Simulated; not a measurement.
# H3Pt36N: the cost of one run

Computed with an electronic-structure code (DFT PBE, scalar-relativistic, plane waves, PAW, and further levels as typed in the inputs, unless a step's input says otherwise).

### Step 1. The structure to begin with

It takes space group P3m1 (No. 156, trigonal). Conventional cell: a = 8.324 Å, b = 8.324 Å, c = 23.797 Å, α = 90.00°, β = 90.00°, γ = 120.00°. Pt (site symmetry m) is surrounded by 9 Pt at 2.77 Å. Pt (site symmetry 3m) is surrounded by 12 Pt at 2.77 Å. Pt (site symmetry 1) is surrounded by 12 Pt at 2.77 Å. Pt (site symmetry m) has 12 Pt at 2.77 Å as nearest neighbours. Only part of the 15 independent sites is listed.

Coordinates:

```
CELL_PARAMETERS angstrom
8.32406 0.00000 0.00000
4.16203 7.20885 0.00000
0.00000 0.00000 23.79657
ATOMIC_POSITIONS crystal
Pt 0.00000 0.00000 0.35719
Pt 0.33333 0.00000 0.35719
Pt 0.66667 0.00000 0.35719
Pt 0.00000 0.33333 0.35719
Pt 0.33333 0.33333 0.35719
Pt 0.66667 0.33333 0.35719
Pt 0.00000 0.66667 0.35719
Pt 0.33333 0.66667 0.35719
Pt 0.66667 0.66667 0.35719
Pt 0.11111 0.11111 0.45240
Pt 0.44444 0.11111 0.45240
Pt 0.77778 0.11111 0.45240
Pt 0.11111 0.44444 0.45240
Pt 0.44444 0.44444 0.45240
Pt 0.77778 0.44444 0.45240
Pt 0.11111 0.77778 0.45240
Pt 0.44444 0.77778 0.45240
Pt 0.77778 0.77778 0.45240
Pt 0.88889 0.22222 0.54760
Pt 0.22222 0.22222 0.54760
Pt 0.55556 0.22222 0.54760
Pt 0.88889 0.55556 0.54760
Pt 0.22222 0.55556 0.54760
Pt 0.55556 0.55556 0.54760
Pt 0.88889 0.88889 0.54760
Pt 0.22222 0.88889 0.54760
Pt 0.55556 0.88889 0.54760
Pt 0.00000 0.00000 0.64281
Pt 0.33333 0.00000 0.64281
Pt 0.66667 0.00000 0.64281
Pt 0.00000 0.33333 0.64281
Pt 0.33333 0.33333 0.64281
Pt 0.66667 0.33333 0.64281
Pt 0.00000 0.66667 0.64281
Pt 0.33333 0.66667 0.64281
Pt 0.66667 0.66667 0.64281
N 0.44444 0.44444 0.74786
H 0.37855 0.57623 0.76299
H 0.37855 0.37855 0.76299
H 0.57623 0.37855 0.76299
```

### Step 2. Relaxing the atoms: H3Pt36N slab, no spin

input.yaml

```yaml
crystal:
  lattice:
    - [8.3240610281, 0.0, 0.0]
    - [4.1620305141, 7.208848313, 0.0]
    - [0.0, 0.0, 23.7965673689]
  atoms:
    - { symbol: Pt, position: [0.0, 0.0, 0.3571943746] }
    - { symbol: Pt, position: [0.3333333333, 0.0, 0.3571943746] }
    - { symbol: Pt, position: [0.6666666667, 0.0, 0.3571943746] }
    - { symbol: Pt, position: [0.0, 0.3333333333, 0.3571943746] }
    - { symbol: Pt, position: [0.3333333333, 0.3333333333, 0.3571943746] }
    - { symbol: Pt, position: [0.6666666667, 0.3333333333, 0.3571943746] }
    - { symbol: Pt, position: [0.0, 0.6666666667, 0.3571943746] }
    - { symbol: Pt, position: [0.3333333333, 0.6666666667, 0.3571943746] }
    - { symbol: Pt, position: [0.6666666667, 0.6666666667, 0.3571943746] }
    - { symbol: Pt, position: [0.1111111111, 0.1111111111, 0.4523981249] }
    - { symbol: Pt, position: [0.4444444444, 0.1111111111, 0.4523981249] }
    - { symbol: Pt, position: [0.7777777778, 0.1111111111, 0.4523981249] }
    - { symbol: Pt, position: [0.1111111111, 0.4444444444, 0.4523981249] }
    - { symbol: Pt, position: [0.4444444444, 0.4444444444, 0.4523981249] }
    - { symbol: Pt, position: [0.7777777778, 0.4444444444, 0.4523981249] }
    - { symbol: Pt, position: [0.1111111111, 0.7777777778, 0.4523981249] }
    - { symbol: Pt, position: [0.4444444444, 0.7777777778, 0.4523981249] }
    - { symbol: Pt, position: [0.7777777778, 0.7777777778, 0.4523981249] }
    - { symbol: Pt, position: [-0.1111111111, 0.2222222222, 0.5476018751] }
    - { symbol: Pt, position: [0.2222222222, 0.2222222222, 0.5476018751] }
    - { symbol: Pt, position: [0.5555555556, 0.2222222222, 0.5476018751] }
    - { symbol: Pt, position: [-0.1111111111, 0.5555555556, 0.5476018751] }
    - { symbol: Pt, position: [0.2222222222, 0.5555555556, 0.5476018751] }
    - { symbol: Pt, position: [0.5555555556, 0.5555555556, 0.5476018751] }
    - { symbol: Pt, position: [-0.1111111111, 0.8888888889, 0.5476018751] }
    - { symbol: Pt, position: [0.2222222222, 0.8888888889, 0.5476018751] }
    - { symbol: Pt, position: [0.5555555556, 0.8888888889, 0.5476018751] }
    - { symbol: Pt, position: [0.0, 0.0, 0.6428056254] }
    - { symbol: Pt, position: [0.3333333333, 0.0, 0.6428056254] }
    - { symbol: Pt, position: [0.6666666667, 0.0, 0.6428056254] }
    - { symbol: Pt, position: [0.0, 0.3333333333, 0.6428056254] }
    - { symbol: Pt, position: [0.3333333333, 0.3333333333, 0.6428056254] }
    - { symbol: Pt, position: [0.6666666667, 0.3333333333, 0.6428056254] }
    - { symbol: Pt, position: [0.0, 0.6666666667, 0.6428056254] }
    - { symbol: Pt, position: [0.3333333333, 0.6666666667, 0.6428056254] }
    - { symbol: Pt, position: [0.6666666667, 0.6666666667, 0.6428056254] }
    - { symbol: "N", position: [0.4444444444, 0.4444444444, 0.7478627944] }
    - { symbol: H, position: [0.3785531981, 0.5762269371, 0.7629910267] }
    - { symbol: H, position: [0.3785537571, 0.3785526392, 0.7629910267] }
    - { symbol: H, position: [0.5762269371, 0.378554316, 0.7629910267] }
scf:
  occupations: { method: gaussian, width: 0.1 }
output:
  forces: true
  write_density: true
  write_potential: true
  elf: true
  volumetric_format: npy
hamiltonian:
  xc: pbe
kpoints:
  mp_grid: { grid: [4, 4, 1] }
efield:
  axis: 3
  dipole_correction: true
relax:
  f_tol: 0.01
  max_steps: 80
  constraints:
    - { sites: [0, 1, 2, 3, 4, 5, 6, 7, 8, 9, 10, 11, 12, 13, 14, 15, 16, 17] }
    - { site: 36, fix: xy }
  escape_saddle: false
```

Run with:

```sh
dft run input.yaml --threads 8 --pin off --max-ram 22528MiB --backend cpu --events-out ev --progress --plain --runs-dir out
```

What time and memory should one allow on 8 threads of Arm Neoverse N1, shared host?

About 8 min, with a peak of 10 GiB.
